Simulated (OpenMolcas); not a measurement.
# Os⁵⁺ among point charges: CASSCF and CASPT2 levels and susceptibility, part 2 of 2

How does a field of 6 point charges split the states of Os⁵⁺, and what χT follows?

OpenMolcas 26.06; ANO-RCC-VDZP, DKH2, active space 3 electrons in 5 orbitals (5d), orbitals: per spin and parity. Surroundings: 6 point charges of -1.7 e arranged as a tetragonal octahedron (D4h), 2 Å from the ion, with the axial distance 2.180 Å. The steps go on from the part before.

## Step 6: CASPT2: IPEA 0.25, imaginary shift 0.1 (closed shells correlated: 5s 5p)

File a.inp:

```
>>> COPY JOB001 $Project.JobIph
&CASPT2
Multistate=10 1 2 3 4 5 6 7 8 9 10
NoMult
Frozen=14 16
IPEA=0.25
Imaginary=0.1
MaxIter=60
WThr=0.0 0.3 0.05
PrWF=0.5
NoMix
>>> COPY JOB002 $Project.JobIph
&CASPT2
Multistate=40 1 2 3 4 5 6 7 8 9 10 11 12 13 14 15 16 17 18 19 20 21 22
23 24 25 26 27 28 29 30 31 32 33 34 35 36 37 38 39 40
NoMult
Frozen=14 16
IPEA=0.25
Imaginary=0.1
MaxIter=60
WThr=0.0 0.3 0.05
PrWF=0.5
NoMix
```

Log:

```text
Orbital specifications:
      -----------------------

      Symmetry species                           1   2
                                                ag  au
      Frozen orbitals                           14  16
      Inactive orbitals                          1   3
      Active orbitals                            5   0
      Secondary orbitals                        16  13
      Deleted orbitals                           0   0
      Number of basis functions                 36  32
Type of calculation                        SS-CASPT2
      Fock operator                              state-specific
      IPEA shift                                 0.25
      Real shift                                 0.00
      Imaginary shift                            0.10
      The input orbitals will be transformed to quasi-canonical
Reference energy:      -17245.4191064784
      E2 (Non-variational):      -0.1679410604
      Shift correction:          -0.0000505168
      E2 (Variational):          -0.1679915771
      Total energy:          -17245.5870980555
      Residual norm:              0.0000005736
      Reference weight:           0.97292
      Contributions to the CASPT2 correlation energy
      Active & Virtual Only:         -0.0093502931
      One Inactive Excited:          -0.0752735736
      Two Inactive Excited:          -0.0833171936
Reference energy:      -17245.3905049441
      E2 (Non-variational):      -0.1678912949
      Shift correction:          -0.0000504740
      E2 (Variational):          -0.1679417689
      Total energy:          -17245.5584467131
      Residual norm:              0.0000006670
      Reference weight:           0.97291
      Contributions to the CASPT2 correlation energy
      Active & Virtual Only:         -0.0093875841
      One Inactive Excited:          -0.0754064319
      Two Inactive Excited:          -0.0830972790
::    CASPT2 Root  1     Total energy: -17245.58709806
::    CASPT2 Root  2     Total energy: -17245.55844671
::    CASPT2 Root  3     Total energy: -17245.55844672
::    CASPT2 Root  4     Total energy: -17245.54988359
::    CASPT2 Root  5     Total energy: -17245.54259919
::    CASPT2 Root  6     Total energy: -17245.52919212
::    CASPT2 Root  7     Total energy: -17245.52919212
::    CASPT2 Root  8     Total energy: -17245.49179693
::    CASPT2 Root  9     Total energy: -17245.48564841
::    CASPT2 Root 10     Total energy: -17245.48564840
Orbital specifications:
      -----------------------

      Symmetry species                           1   2
                                                ag  au
      Frozen orbitals                           14  16
      Inactive orbitals                          1   3
      Active orbitals                            5   0
      Secondary orbitals                        16  13
      Deleted orbitals                           0   0
      Number of basis functions                 36  32
Type of calculation                        SS-CASPT2
      Fock operator                              state-specific
      IPEA shift                                 0.25
      Real shift                                 0.00
      Imaginary shift                            0.10
      The input orbitals will be transformed to quasi-canonical
Reference energy:      -17245.3435312209
      E2 (Non-variational):      -0.1743774692
      Shift correction:          -0.0000717001
      E2 (Variational):          -0.1744491693
      Total energy:          -17245.5179803902
      Residual norm:              0.0000004404
      Reference weight:           0.97042
      Contributions to the CASPT2 correlation energy
      Active & Virtual Only:         -0.0126236237
      One Inactive Excited:          -0.0770711722
      Two Inactive Excited:          -0.0846826732
Reference energy:      -17245.3420884687
      E2 (Non-variational):      -0.1737413299
      Shift correction:          -0.0000681119
      E2 (Variational):          -0.1738094418
      Total energy:          -17245.5158979105
      Residual norm:              0.0000004262
      Reference weight:           0.97078
      Contributions to the CASPT2 correlation energy
      Active & Virtual Only:         -0.0123238686
      One Inactive Excited:          -0.0769130021
      Two Inactive Excited:          -0.0845044592
::    CASPT2 Root  1     Total energy: -17245.51798039
::    CASPT2 Root  2     Total energy: -17245.51589791
::    CASPT2 Root  3     Total energy: -17245.51506029
::    CASPT2 Root  4     Total energy: -17245.51506029
::    CASPT2 Root  5     Total energy: -17245.51331014
::    CASPT2 Root  6     Total energy: -17245.49628022
::    CASPT2 Root  7     Total energy: -17245.49507104
::    CASPT2 Root  8     Total energy: -17245.49415873
::    CASPT2 Root  9     Total energy: -17245.49415873
::    CASPT2 Root 10     Total energy: -17245.48722510
::    CASPT2 Root 11     Total energy: -17245.48722510
::    CASPT2 Root 12     Total energy: -17245.48194851
::    CASPT2 Root 13     Total energy: -17245.48088635
::    CASPT2 Root 14     Total energy: -17245.47791480
::    CASPT2 Root 15     Total energy: -17245.47619368
::    CASPT2 Root 16     Total energy: -17245.47619367
::    CASPT2 Root 17     Total energy: -17245.46865012
::    CASPT2 Root 18     Total energy: -17245.47074564
::    CASPT2 Root 19     Total energy: -17245.45725341
::    CASPT2 Root 20     Total energy: -17245.45725340
::    CASPT2 Root 21     Total energy: -17245.45574832
::    CASPT2 Root 22     Total energy: -17245.44874411
::    CASPT2 Root 23     Total energy: -17245.44874412
::    CASPT2 Root 24     Total energy: -17245.43656667
::    CASPT2 Root 25     Total energy: -17245.43415866
::    CASPT2 Root 26     Total energy: -17245.43415867
::    CASPT2 Root 27     Total energy: -17245.42875643
::    CASPT2 Root 28     Total energy: -17245.41753175
::    CASPT2 Root 29     Total energy: -17245.42229368
::    CASPT2 Root 30     Total energy: -17245.41569584
```

This run: 5.4 s of run time, 1 thread, shared host.

SS-CASPT2: lowest energy less the reference's lowest, -0.1680 hartree; reference weights 0.965 to 0.973.

Spin-free states, with their symmetry labels:

```
state  degeneracy  E (cm-1)  free-ion L (%)
  4B1           1         0         F (100)
   4E           2      6288          F (98)
  4B2           1      8168         F (100)
  4A2           1      9766          F (74)
   4E           2     12709          F (99)
  2A1           1     15170          G (71)
  2B1           1     15627          G (70)
   2E           2     15810          G (52)
  2A2           1     16195          G (51)
  2B2           1     19932          H (40)
  2A1           1     20198          G (99)
   2E           2     20398          G (65)
  4A2           1     20916          P (74)
   2E           2     21920          H (61)
   4E           2     22266          P (97)
  2B2           1     23078          G (63)
  2A2           1     23311          H (79)
  2B1           1     23963          D (48)
   2E           2     24341          H (45)
  2A2           1     25536          P (72)
  2A1           1     25996          H (50)
   2E           2     28498          H (51)
  2B2           1     28828          D (64)
   2E           2     30365          H (73)
```

With spin-orbit coupling:

```tsv
E (cm-1)	Degeneracy	Label	2S+1	g
0	2	E3/2	4	0.82 1.16 1.16
870	2	E1/2	4	0.99 0.99 1.39
8050	2	E3/2	4	2.42 2.42 2.74
8440	2	E1/2	4	1.69 3.07 3.07
10440	2	E3/2	4	0.37 0.92 0.92
12960	2	E3/2	4	1.06 2.80 2.80
13700	2	E1/2	4	2.32 2.90 2.90
14970	2	E3/2	4	0.42 0.98 0.98
14970	2	E1/2	4	1.18 1.18 4.12
16400	2	E1/2	2	2.23 2.23 4.06
16740	2	E1/2	4	1.03 2.93 2.93
16860	2	E3/2	4	0.15 1.28 1.28
17900	2	E3/2	2	0.09 0.09 3.87
20080	2	E1/2	4	2.74 2.74 4.49
20310	2	E1/2	2	0.22 2.65 2.65
21310	2	E3/2	2	1.88 1.96 1.96
21390	2	E1/2	2	1.65 1.65 4.54
25140	2	E1/2	4	0.40 0.40 2.17
25930	2	E3/2	4	2.48 2.55 2.55
26410	2	E1/2	2	0.49 1.45 1.45
27020	2	E3/2	2	0.77 1.30 1.30
27650	2	E1/2	4	1.09 1.09 1.34
28160	2	E3/2	2	1.01 1.01 3.32
29370	2	E1/2	2	1.37 1.37 1.76
```

Powder χT (cm³ K/mol): 0.10 at 2 K, 0.10 at 5 K, 0.11 at 10 K, 0.11 at 20 K, 0.11 at 50 K, 0.11 at 100 K, 0.12 at 150 K, 0.12 at 200 K, 0.13 at 250 K, 0.13 at 300 K.

## Step 7: The methods side by side

A. CASSCF
B. SS-CASPT2, IPEA 0.25, imaginary shift 0.1 (closed shells correlated: 5s 5p)

```
method  ground state  first state of that spin (cm-1)  first gap with spin-orbit (cm-1)  χT at 300 K
     A           4B1                          4E 6277                             849.0         0.13
     B           4B1                          4E 6288                             868.3         0.13
```

## Step 8: What came out

What follows sums up all 2 parts.

```
                                            quantity                                                                        value
                                              method  SS-CASPT2, IPEA 0.25, imaginary shift 0.1 (closed shells correlated: 5s 5p)
                              spin-free ground state                                              4B1, 1-fold in its orbital part
first state of the same spin within the active space                                                              4E at 6290 cm⁻¹
                                        lowest level                                            2-fold E3/2, g = 0.82, 1.16, 1.16
                                          next level                                                                   868.3 cm⁻¹
                                         χT at 300 K                                                               0.13 cm³ K/mol
                           effective moment at 300 K                                                                      1.02 μB
```

Cost by method:

```
                                              method  time of its own steps  time with the reference
                                           A. CASSCF                   12 s                     12 s
B. SS-CASPT2, IPEA 0.25, imaginary shift 0.1, +5s 5p                  5.4 s                     17 s
```

Times are of one thread on a shared host.

The spin-free ground state (4B1) comes to 100 % from free-ion F terms and keeps the highest spin of the shell. χT at 300 K is 0.13, against 1.88 cm³ K/mol for the spin alone, so spin-orbit coupling lowers it. The field of point charges can differ much from that of real complexes. Point charges carry no covalency, so the field is a model and not that of real ligands.

Run times: of two timed runs behind this, the shorter took 5.4 s of wall time and the longer 12 s, on one thread (processor not recorded).
